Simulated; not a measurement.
# FeSi2 (Linzhiite) (P4/mmm): a series of runs, part 2 of 2

Earlier steps stand in the parts before.

### 3 Band structure, PBEsol+U, collinear spin, ferromagnetic start

The input, input.yaml:

```yaml
crystal:
  lattice:
    - [2.684, 0.0, 0.0]
    - [0.0, 2.684, 0.0]
    - [0.0, 0.0, 5.128]
  atoms:
    - { symbol: Fe, position: [0.0, 0.0, 0.0], spin: 3.0 }
    - { symbol: Si, position: [0.5, 0.5, 0.73] }
    - { symbol: Si, position: [0.5, 0.5, 0.27] }
hamiltonian:
  xc: pbesol
  pseudopotentials: { kind: paw }
  hubbard: { sites: [{ species: Fe, l: d, u_eff: 4.0 }] }
magnetization:
  spin_polarized: true
kpoints:
  mp_grid: { grid: [10, 10, 5] }
  band_path:
    path:
      - [[0.0, 0.0, 0.0], [0.0, 0.5, 0.0], [0.5, 0.5, 0.0], [0.0, 0.0, 0.0], [0.0, 0.0, 0.5], [0.0, 0.5, 0.5], [0.5, 0.5, 0.5], [0.0, 0.0, 0.5]]
      - [[0.0, 0.5, 0.0], [0.0, 0.5, 0.5]]
      - [[0.5, 0.5, 0.0], [0.5, 0.5, 0.5]]
    npoints: 14
scf:
  occupations: { method: fermi_dirac, width: 0.05 }
  n_extra_bands: 7
output:
  forces: true
  stress: true
  eigenvalues: true
  fatbands: true
  write_density: true
  write_potential: true
  elf: true
  volumetric_format: npy
```

Potentials or basis: built-in PAW.

Command:

```
dft run input.yaml --threads 2 --pin off --max-ram 5632MiB --backend cpu --events-out ev --progress --plain --runs-dir out
```

What it wrote:

```text
Warning: RAYON_NUM_THREADS=2 ignored (pool sized by the plan → 2); use --threads N
Fe: projections on atomic orbitals take those of the free atom [Ne] 3s2 3p6 3d6 4s2, of charge +0.00 (hamiltonian.pseudopotentials.projection_atoms); the dataset's partial waves leave at most 1.1e-6 of an orbital's norm unspanned inside its sphere
Si: projections on atomic orbitals take those of the free atom [Ne] 3s2 3p2, of charge +0.00 (hamiltonian.pseudopotentials.projection_atoms); the dataset's partial waves leave at most 6.1e-8 of an orbital's norm unspanned inside its sphere
scf.n_extra_bands = 7 over 12 filled bands (N_el = 24.0): the run solves 19 bands
Engine: dft, x86_64-unknown-linux-gnu
Pseudopotentials: kind: paw
Pseudopotential: Fe, paw, valence charge 16, recommended cutoff 420 eV (normal), Fe.paw
Pseudopotential: Si, paw, valence charge 4, recommended cutoff 420 eV (normal), Si.paw
Functional definition: PBEsol
  exchange = pbesol_x
  correlation = pbesol_c
[... 138 lines left out ...]
  E_closure    = -0.000000  (closes the sum)
  Σ components = -5689.584007   (vs F -5689.584007, Δ=0.00e0)
--- Forces (eV/Å), atoms counted from 1 ---
  atom   1  Fe    -0.00000000     0.00000000     0.00000000
  atom   2  Si     0.00000000     0.00000000    -0.45649639
  atom   3  Si     0.00000000     0.00000000     0.45649639
  max |Σ_I F_I| component: 3.16e-30 eV/Å
--- Stress (GPa, compression-positive) ---
       13.597686       0.000000       0.000000
        0.000000       3.114330       0.000000
        0.000000       0.000000       1.736236
  P = ⅓ Tr σ = 6.1494 GPa (61.494 kbar)
--- Band table (eV; the first three rows and the last of 216) ---
  k-point 0 ↑: bands = ["-72.6314", "-39.1486", "-38.8436", "-38.5694", "0.2976", "5.0605", "6.0521", "8.7874", "10.9216", "11.2416", "11.6774", "12.4313", "18.8037", "18.8213", "20.6952", "21.3471", "22.2164", "22.3973", "23.6915"]
  k-point 1 ↑: bands = ["-72.6313", "-39.1486", "-38.8436", "-38.5693", "0.5203", "3.7287", "7.4613", "8.7931", "10.9128", "11.3651", "11.6661", "12.4315", "18.7006", "19.0470", "19.0691", "21.0188", "22.5503", "22.6286", "22.7581"]
  k-point 2 ↑: bands = ["-72.6313", "-39.1486", "-38.8436", "-38.5693", "1.1710", "2.3032", "8.7059", "8.8474", "10.8988", "11.6480", "11.7744", "12.4317", "16.5778", "19.6953", "19.7231", "20.6763", "21.1750", "21.2453", "23.1507"]
  k-point 107 ↓: bands = ["-70.9817", "-37.4452", "-37.3178", "-37.2744", "6.3764", "8.9613", "9.5943", "9.8133", "10.8647", "10.8880", "12.2987", "14.9812", "15.5632", "16.0005", "16.8275", "16.8598", "18.4561", "18.4841", "21.9148"]
Occupation matrices written to <dir>
```

bands.tsv:

```text
# k_distance	band_0_up	band_1_up	band_2_up	band_3_up	band_4_up	band_5_up	band_6_up	band_7_up	band_8_up	band_9_up	band_10_up	band_11_up	band_12_up	band_13_up	band_14_up	band_15_up	band_16_up	band_17_up	band_18_up	band_0_dn	band_1_dn	band_2_dn	band_3_dn	band_4_dn	band_5_dn	band_6_dn	band_7_dn	band_8_dn	band_9_dn	band_10_dn	band_11_dn	band_12_dn	band_13_dn	band_14_dn	band_15_dn	band_16_dn	band_17_dn	band_18_dn
[... 149 lines left out ...]
9.830505	-86.718996	-53.381828	-52.926446	-52.803966	-7.922648	-6.117789	-5.702019	-4.346389	-3.193953	-3.093367	-3.091439	-1.697101	-0.300583	0.042291	1.239648	2.532861	3.730503	4.437807	8.213554	-85.094182	-51.557680	-51.430286	-51.386908	-7.701809	-5.183738	-4.532470	-4.401623	-3.219059	-3.134921	-1.755482	0.718845	1.317768	1.802345	2.713420	3.085414	4.277315	4.368696	8.282999
```

rho_z.tsv:

```text
# z_ang	rho[e/angstrom^3]	rho_spin[e/angstrom^3]
# format = dft-planar-average/11
# lattice	2.684000000	0.000000000	0.000000000
# lattice	0.000000000	2.684000000	0.000000000
# lattice	0.000000000	0.000000000	5.128000000
# sites	3
# site	26	0.000000000	0.000000000	0.000000000
# site	14	1.342000000	1.342000000	3.743440000
# site	14	1.342000000	1.342000000	1.384560000
0.000000	2.793860e0	2.499243e-1
0.142444	2.490431e0	2.225148e-1
0.284889	1.815639e0	1.569638e-1
0.427333	1.170538e0	8.829240e-2
0.569778	7.445953e-1	3.948545e-2
0.712222	5.258014e-1	1.221514e-2
[... 28 lines left out ...]
4.843111	1.815639e0	1.569638e-1
4.985556	2.490431e0	2.225148e-1
```

It took 3.3 min on 2 threads of AMD EPYC 7R43 (Zen 3), shared host; peak memory 0.81 GiB.

Results:

```yaml
Free_energy: -5689.5840 eV
Pressure: 6.1 GPa
Largest_force: 0.456 eV/Å
Band_gap_on_the_k_mesh: none (metal or under the smearing width)
Net_moment: 1.25 μB per cell
Absolute_moment: 1.63 μB per cell
Site_moments: Fe +1.39; Si -0.05 μB
```

Forces on the atoms (eV/Å):
```
Fe   0.000  0.000  0.000
Si   0.000  0.000 -0.456
Si   0.000  0.000  0.456
```

Stress tensor (GPa, compression positive):
```
13.60  0.00  0.00
 0.00  3.11  0.00
 0.00  0.00  1.74
```

Levels at the corners of the path, in eV from the Fermi level:
Spin up:
| point | band 8 | band 9 | band 10 | band 11 | band 12 | band 13 | band 14 | band 15 | band 16 | band 17 |
| --- | --- | --- | --- | --- | --- | --- | --- | --- | --- | --- |
| Γ | -5.33 | -3.19 | -2.87 | -2.44 | -1.68 | 4.69 | 4.71 | 6.58 | 7.23 | 8.10 |
| X | -4.46 | -4.30 | -3.69 | -3.08 | -2.07 | -1.39 | 0.54 | 2.07 | 8.07 | 8.70 |
| M | -4.32 | -4.25 | -3.40 | -3.22 | -1.70 | 0.60 | 2.30 | 2.91 | 3.08 | 3.19 |
| Γ | -5.33 | -3.19 | -2.87 | -2.44 | -1.68 | 4.69 | 4.71 | 6.58 | 7.23 | 8.10 |
| Z | -5.14 | -3.22 | -2.47 | -2.21 | -1.68 | 2.09 | 5.82 | 5.84 | 6.52 | 6.73 |
| R | -6.11 | -4.04 | -3.84 | -3.08 | -2.08 | -0.93 | 2.45 | 4.44 | 5.04 | 7.90 |
| A | -4.35 | -3.19 | -3.09 | -3.09 | -1.70 | -0.30 | 0.04 | 1.24 | 2.53 | 3.73 |
| Z | -5.14 | -3.22 | -2.47 | -2.21 | -1.68 | 2.09 | 5.82 | 5.84 | 6.52 | 6.73 |
| X | -4.46 | -4.30 | -3.69 | -3.08 | -2.07 | -1.39 | 0.54 | 2.07 | 8.07 | 8.70 |
| R | -6.11 | -4.04 | -3.84 | -3.08 | -2.08 | -0.93 | 2.45 | 4.44 | 5.04 | 7.90 |
| M | -4.32 | -4.25 | -3.40 | -3.22 | -1.70 | 0.60 | 2.30 | 2.91 | 3.08 | 3.19 |
| A | -4.35 | -3.19 | -3.09 | -3.09 | -1.70 | -0.30 | 0.04 | 1.24 | 2.53 | 3.73 |
Spin down:
```tsv
point	band 7	band 8	band 9	band 10	band 11	band 12	band 13	band 14	band 15	band 16
Γ	-7.89	-1.91	-1.41	-1.12	-0.64	0.65	4.66	4.68	6.53	7.54
X	-6.37	-4.33	-3.71	-2.36	-2.22	-0.65	0.72	3.11	3.58	7.93
M	-4.35	-4.29	-3.54	-3.13	-2.24	0.46	2.63	3.13	3.17	3.22
Γ	-7.89	-1.91	-1.41	-1.12	-0.64	0.65	4.66	4.68	6.53	7.54
Z	-4.27	-2.25	-1.68	-1.17	-0.64	0.54	2.84	5.78	5.81	6.42
R	-6.67	-6.12	-2.21	-2.05	-1.81	-0.67	2.16	2.37	5.06	6.18
A	-4.53	-4.40	-3.22	-3.13	-1.76	0.72	1.32	1.80	2.71	3.09
Z	-4.27	-2.25	-1.68	-1.17	-0.64	0.54	2.84	5.78	5.81	6.42
X	-6.37	-4.33	-3.71	-2.36	-2.22	-0.65	0.72	3.11	3.58	7.93
R	-6.67	-6.12	-2.21	-2.05	-1.81	-0.67	2.16	2.37	5.06	6.18
M	-4.35	-4.29	-3.54	-3.13	-2.24	0.46	2.63	3.13	3.17	3.22
A	-4.53	-4.40	-3.22	-3.13	-1.76	0.72	1.32	1.80	2.71	3.09
```

Eigenvalues of the final occupation matrices:
```
  site  spin  trace               eigenvalues
site 1     1   4.33  0.81 0.84 0.84 0.91 0.93
site 1     2   2.88  0.26 0.35 0.70 0.77 0.81
```

Caveat: the magnetic or orbital state may not be the lowest; the PAW data sets come from PBE, with cores solved anew for the run's functional, which leaves a small shift of forces and pressure; the U is typed as a test and isn't derived for this compound. The state reached can hang on the start; a lower one may exist.

### 4 Band structure, PBEsol+U, collinear spin, ferromagnetic start

Changes to input.yaml since step 3:

```diff
@@ -12,3 +12,3 @@
   pseudopotentials: { kind: paw }
-  hubbard: { sites: [{ species: Fe, l: d, u_eff: 4.0 }] }
+  hubbard: { sites: [{ species: Fe, l: d, u_eff: 5.0 }] }
 magnetization:
@@ -30,6 +30,2 @@
   eigenvalues: true
-  fatbands: true
-  write_density: true
-  write_potential: true
-  elf: true
-  volumetric_format: npy
+  fatbands: false
```

Command:

```
dft run input.yaml --threads 2 --pin off --max-ram 5632MiB --backend cpu --events-out ev --progress --plain --runs-dir out
```

Run time: 2.6 min. Hardware: 2 threads of AMD EPYC 7R43 (Zen 3), shared host; peak memory 0.84 GiB.

It converged, with:

```
Free energy            : -5688.8411 eV
Pressure               : 7.6 GPa
Largest force          : 0.545 eV/Å
Band gap on the k mesh : none (metal or under the smearing width)
Net moment             : 1.28 μB per cell
Absolute moment        : 1.74 μB per cell
Site moments           : Fe +1.47; Si -0.06 μB
```

Forces in eV/Å, atoms in the order of the input:
```
Fe   0.000  0.000  0.000
Si   0.000  0.000 -0.545
Si   0.000  0.000  0.545
```

Stress tensor (GPa, compression positive):
```
 4.92  0.00  0.00
 0.00 14.98  0.00
 0.00  0.00  2.83
```

Levels at the corners of the path, in eV from the Fermi level:
Spin up:
| point | band 9 | band 10 | band 11 | band 12 | band 13 | band 14 | band 15 | band 16 |
| --- | --- | --- | --- | --- | --- | --- | --- | --- |
| Γ | -3.48 | -3.09 | -2.64 | -1.95 | 4.72 | 4.74 | 6.61 | 7.26 |
| X | -4.24 | -3.67 | -3.34 | -3.18 | -1.52 | 0.96 | 1.99 | 8.10 |
| M | -4.23 | -3.63 | -3.23 | -2.11 | 0.63 | 2.29 | 2.86 | 3.10 |
| Γ | -3.48 | -3.09 | -2.64 | -1.95 | 4.72 | 4.74 | 6.61 | 7.26 |
| Z | -3.50 | -2.67 | -2.18 | -1.95 | 2.07 | 5.85 | 5.87 | 6.55 |
| R | -4.26 | -3.73 | -3.33 | -3.19 | -1.06 | 2.48 | 4.77 | 5.01 |
| A | -3.34 | -3.16 | -3.07 | -2.11 | -0.38 | -0.03 | 1.27 | 2.46 |
| Z | -3.50 | -2.67 | -2.18 | -1.95 | 2.07 | 5.85 | 5.87 | 6.55 |
| X | -4.24 | -3.67 | -3.34 | -3.18 | -1.52 | 0.96 | 1.99 | 8.10 |
| R | -4.26 | -3.73 | -3.33 | -3.19 | -1.06 | 2.48 | 4.77 | 5.01 |
| M | -4.23 | -3.63 | -3.23 | -2.11 | 0.63 | 2.29 | 2.86 | 3.10 |
| A | -3.34 | -3.16 | -3.07 | -2.11 | -0.38 | -0.03 | 1.27 | 2.46 |
Spin down:
| point | band 8 | band 9 | band 10 | band 11 | band 12 | band 13 | band 14 | band 15 |
| --- | --- | --- | --- | --- | --- | --- | --- | --- |
| Γ | -1.95 | -1.15 | -1.13 | -0.82 | 1.19 | 4.67 | 4.69 | 6.53 |
| X | -4.31 | -3.73 | -2.87 | -2.39 | 1.15 | 1.89 | 1.97 | 3.95 |
| M | -4.29 | -3.29 | -3.15 | -2.41 | 0.46 | 2.85 | 3.19 | 3.23 |
| Γ | -1.95 | -1.15 | -1.13 | -0.82 | 1.19 | 4.67 | 4.69 | 6.53 |
| Z | -2.24 | -1.24 | -1.20 | -0.82 | 1.06 | 2.80 | 5.79 | 5.82 |
| R | -6.13 | -2.98 | -2.39 | -2.38 | 1.86 | 2.39 | 3.04 | 5.06 |
| A | -4.38 | -3.21 | -3.12 | -1.95 | 0.70 | 1.34 | 2.18 | 3.03 |
| Z | -2.24 | -1.24 | -1.20 | -0.82 | 1.06 | 2.80 | 5.79 | 5.82 |
| X | -4.31 | -3.73 | -2.87 | -2.39 | 1.15 | 1.89 | 1.97 | 3.95 |
| R | -6.13 | -2.98 | -2.39 | -2.38 | 1.86 | 2.39 | 3.04 | 5.06 |
| M | -4.29 | -3.29 | -3.15 | -2.41 | 0.46 | 2.85 | 3.19 | 3.23 |
| A | -4.38 | -3.21 | -3.12 | -1.95 | 0.70 | 1.34 | 2.18 | 3.03 |

Eigenvalues of the final occupation matrices:
| site | spin | trace | eigenvalues |
| --- | --- | --- | --- |
| site 1 | 1 | 4.37 | 0.81 0.85 0.85 0.91 0.94 |
| site 1 | 2 | 2.84 | 0.22 0.31 0.71 0.80 0.81 |

Caveat: the magnetic or orbital state may not be the lowest; the PAW data sets come from PBE, with cores solved anew for the run's functional, which leaves a small shift of forces and pressure; the U is typed as a test and isn't derived for this compound.

### 5 Band structure, PBEsol+U, collinear spin, ferromagnetic start

Changes to input.yaml since step 4:

```diff
@@ -12,3 +12,3 @@
   pseudopotentials: { kind: paw }
-  hubbard: { sites: [{ species: Fe, l: d, u_eff: 5.0 }] }
+  hubbard: { sites: [{ species: Fe, l: d, u_eff: 6.0 }] }
 magnetization:
```

Command:

```
dft run input.yaml --threads 2 --pin off --max-ram 5632MiB --backend cpu --events-out ev --progress --plain --runs-dir out
```

Run time: 11 s. Hardware: 2 threads of AMD EPYC 7R43 (Zen 3), shared host; peak memory 0.43 GiB.

The run converged. Its results:

| Quantity | Value |
| --- | --- |
| Free energy | -5688.0786 eV |
| Pressure | 17.5 GPa |
| Largest force | 1.435 eV/Å |
| Band gap on the k mesh | none (metal or under the smearing width) |
| Net moment | 1.89 μB per cell |
| Absolute moment | 2.35 μB per cell |
| Site moments | Fe +2.03; Si -0.06 μB |

Forces in eV/Å, atoms in the order of the input:
```
Fe   0.000  0.000  0.000
Si   0.000  0.000 -1.435
Si   0.000  0.000  1.435
```

Stress tensor (GPa, compression positive):
```
18.89  0.00  0.00
 0.00 18.89  0.00
 0.00  0.00 14.80
```

Levels at the corners of the path, in eV from the Fermi level:
Spin up:
| point | band 10 | band 11 | band 12 | band 13 | band 14 | band 15 | band 16 | band 17 |
| --- | --- | --- | --- | --- | --- | --- | --- | --- |
| Γ | -5.12 | -4.50 | -3.62 | 4.04 | 4.04 | 5.93 | 6.57 | 7.39 |
| X | -4.92 | -4.85 | -4.37 | -3.24 | -0.67 | 1.14 | 7.45 | 8.07 |
| M | -4.95 | -3.98 | -3.89 | -0.02 | 1.33 | 1.93 | 1.93 | 2.44 |
| Γ | -5.12 | -4.50 | -3.62 | 4.04 | 4.04 | 5.93 | 6.57 | 7.39 |
| Z | -5.13 | -3.62 | -2.85 | 1.10 | 5.12 | 5.12 | 5.92 | 6.10 |
| R | -5.31 | -4.93 | -4.86 | -2.73 | 1.82 | 3.51 | 4.34 | 7.09 |
| A | -3.98 | -3.87 | -3.87 | -1.30 | -1.30 | 0.58 | 1.35 | 2.76 |
| Z | -5.13 | -3.62 | -2.85 | 1.10 | 5.12 | 5.12 | 5.92 | 6.10 |
| X | -4.92 | -4.85 | -4.37 | -3.24 | -0.67 | 1.14 | 7.45 | 8.07 |
| R | -5.31 | -4.93 | -4.86 | -2.73 | 1.82 | 3.51 | 4.34 | 7.09 |
| M | -4.95 | -3.98 | -3.89 | -0.02 | 1.33 | 1.93 | 1.93 | 2.44 |
| A | -3.98 | -3.87 | -3.87 | -1.30 | -1.30 | 0.58 | 1.35 | 2.76 |
Spin down:
```tsv
point	band 9	band 10	band 11	band 12	band 13	band 14
Γ	-1.97	-1.69	0.45	0.45	4.04	4.04
X	-4.37	-3.76	-3.53	0.14	1.14	2.88
M	-3.98	-3.73	-3.62	-0.19	2.12	2.56
Γ	-1.97	-1.69	0.45	0.45	4.04	4.04
Z	-1.97	-1.65	0.33	0.33	1.88	5.10
R	-3.52	-3.46	-2.47	1.12	1.75	2.26
A	-3.88	-3.88	-3.24	0.73	1.54	1.54
Z	-1.97	-1.65	0.33	0.33	1.88	5.10
X	-4.37	-3.76	-3.53	0.14	1.14	2.88
R	-3.52	-3.46	-2.47	1.12	1.75	2.26
M	-3.98	-3.73	-3.62	-0.19	2.12	2.56
A	-3.88	-3.88	-3.24	0.73	1.54	1.54
```

Eigenvalues of the final occupation matrices:
```tsv
site	spin	trace	eigenvalues
site 1	1	4.58	0.88 0.90 0.90 0.94 0.97
site 1	2	2.49	0.27 0.27 0.28 0.83 0.84
```

Caveat: the magnetic or orbital state may not be the lowest; the PAW data sets come from PBE, with cores solved anew for the run's functional, which leaves a small shift of forces and pressure; the U is typed as a test and isn't derived for this compound; forces of over 1 eV/Å show positions far from the minimum, so gaps and moduli don't describe the material at rest. The state reached can hang on the start; a lower one may exist.

### 6 Band structure, PBEsol+U, collinear spin, ferromagnetic start

Changes to input.yaml since step 5:

```diff
@@ -12,3 +12,3 @@
   pseudopotentials: { kind: paw }
-  hubbard: { sites: [{ species: Fe, l: d, u_eff: 6.0 }] }
+  hubbard: { sites: [{ species: Fe, l: d, u_eff: 8.0 }] }
 magnetization:
@@ -31 +31,5 @@
   fatbands: false
+  write_density: true
+  write_potential: true
+  elf: true
+  volumetric_format: npy
```

Potentials or basis: built-in PAW.

Command:

```
dft run input.yaml --threads 2 --pin off --max-ram 5632MiB --backend cpu --events-out ev --progress --plain --runs-dir out
```

Wall time 41 s (2 threads of AMD EPYC 7R43 (Zen 3), shared host); peak memory 0.86 GiB.

Results (log left out):

```yaml
Free_energy: -5686.9687 eV
Pressure: 26.3 GPa
Largest_force: 2.053 eV/Å
Band_gap_on_the_k_mesh: none (metal or under the smearing width)
Net_moment: 2.14 μB per cell
Absolute_moment: 2.63 μB per cell
Site_moments: Fe +2.27; Si -0.06 μB
```

Forces in eV/Å, atoms in the order of the input:
```
Fe   0.000  0.000  0.000
Si   0.000  0.000 -2.053
Si   0.000  0.000  2.053
```

Stress tensor (GPa, compression positive):
```
26.37  0.00  0.00
 0.00 26.37  0.00
 0.00  0.00 26.10
```

Levels at the corners of the path, in eV from the Fermi level:
Spin up:
```
point  band 9  band 10  band 11  band 12  band 13  band 14  band 15  band 16  band 17  band 18
    Γ   -6.32    -6.32    -5.18    -4.65     3.98     3.98     5.86     6.52     7.32     7.61
    X   -6.08    -5.93    -4.99    -4.44    -4.12    -1.14     0.98     7.40     8.02     9.61
    M   -5.17    -5.03    -5.03    -3.97    -0.08     1.14     1.64     1.64     2.36     2.36
    Γ   -6.32    -6.32    -5.18    -4.65     3.98     3.98     5.86     6.52     7.32     7.61
    Z   -6.33    -6.33    -4.65    -2.91     0.88     5.01     5.01     5.89     6.04     6.04
    R   -6.69    -6.09    -5.93    -5.87    -3.53     1.75     3.25     4.27     6.98     7.87
    A   -5.17    -4.85    -3.98    -3.98    -1.59    -1.59     0.51     0.95     2.58     3.73
    Z   -6.33    -6.33    -4.65    -2.91     0.88     5.01     5.01     5.89     6.04     6.04
    X   -6.08    -5.93    -4.99    -4.44    -4.12    -1.14     0.98     7.40     8.02     9.61
    R   -6.69    -6.09    -5.93    -5.87    -3.53     1.75     3.25     4.27     6.98     7.87
    M   -5.17    -5.03    -5.03    -3.97    -0.08     1.14     1.64     1.64     2.36     2.36
    A   -5.17    -4.85    -3.98    -3.98    -1.59    -1.59     0.51     0.95     2.58     3.73
```
Spin down:
| point | band 7 | band 8 | band 9 | band 10 | band 11 | band 12 | band 13 | band 14 | band 15 | band 16 |
| --- | --- | --- | --- | --- | --- | --- | --- | --- | --- | --- |
| Γ | -8.93 | -3.80 | -2.71 | -0.92 | 1.52 | 1.52 | 3.99 | 3.99 | 5.85 | 7.12 |
| X | -6.64 | -5.01 | -4.45 | -4.43 | -4.26 | 0.12 | 2.40 | 3.72 | 4.04 | 7.23 |
| M | -5.03 | -4.41 | -3.79 | -3.55 | -3.55 | -0.25 | 1.90 | 2.51 | 2.51 | 3.04 |
| Γ | -8.93 | -3.80 | -2.71 | -0.92 | 1.52 | 1.52 | 3.99 | 3.99 | 5.85 | 7.12 |
| Z | -6.36 | -2.93 | -2.71 | -0.87 | 1.33 | 1.33 | 1.60 | 5.02 | 5.02 | 5.76 |
| R | -7.36 | -6.73 | -4.31 | -4.25 | -2.01 | 1.70 | 2.37 | 2.95 | 4.39 | 6.56 |
| A | -4.76 | -4.76 | -4.11 | -3.97 | -3.97 | 0.71 | 1.88 | 2.33 | 2.33 | 3.32 |
| Z | -6.36 | -2.93 | -2.71 | -0.87 | 1.33 | 1.33 | 1.60 | 5.02 | 5.02 | 5.76 |
| X | -6.64 | -5.01 | -4.45 | -4.43 | -4.26 | 0.12 | 2.40 | 3.72 | 4.04 | 7.23 |
| R | -7.36 | -6.73 | -4.31 | -4.25 | -2.01 | 1.70 | 2.37 | 2.95 | 4.39 | 6.56 |
| M | -5.03 | -4.41 | -3.79 | -3.55 | -3.55 | -0.25 | 1.90 | 2.51 | 2.51 | 3.04 |
| A | -4.76 | -4.76 | -4.11 | -3.97 | -3.97 | 0.71 | 1.88 | 2.33 | 2.33 | 3.32 |

Eigenvalues of the final occupation matrices:
| site | spin | trace | eigenvalues |
| --- | --- | --- | --- |
| site 1 | 1 | 4.68 | 0.90 0.93 0.93 0.95 0.98 |
| site 1 | 2 | 2.32 | 0.18 0.18 0.22 0.84 0.88 |

Caveat: the magnetic or orbital state may not be the lowest; the PAW data sets come from PBE, with cores solved anew for the run's functional, which leaves a small shift of forces and pressure; the U is typed as a test and isn't derived for this compound; forces of over 1 eV/Å show positions far from the minimum, so gaps and moduli don't describe the material at rest.

### 7 Summary

```csv
U,gap on the mesh (eV),pressure (GPa),moment (μB),largest force (eV/Å)
Fe d U = 3 eV,none,-3.0,0.16,0.11
Fe d U = 4 eV,none,6.1,1.25,0.46
Fe d U = 5 eV,none,7.6,1.28,0.55
Fe d U = 6 eV,none,17.5,1.89,1.44
Fe d U = 8 eV,none,26.3,2.14,2.05
```

Alike in all rows: task band structure; level PBEsol+U; potentials or basis built-in PAW; spin collinear, ferromagnetic start; cell as given; k mesh 10 × 10 × 5; cutoff (eV) 420; smearing fermi-dirac 0.05 eV.

Every run on the cell as given and a fine mesh finds a metal.

Caveats: the magnetic or orbital state may not be the lowest; the PAW data sets come from PBE, with cores solved anew for the run's functional, which leaves a small shift of forces and pressure; the U is typed as a test and isn't derived for this compound; forces of over 1 eV/Å show positions far from the minimum, so gaps and moduli don't describe the material at rest (some runs); the starting moments weren't kept (some runs).

Absolute energies hang on the potentials; compare differences alone.
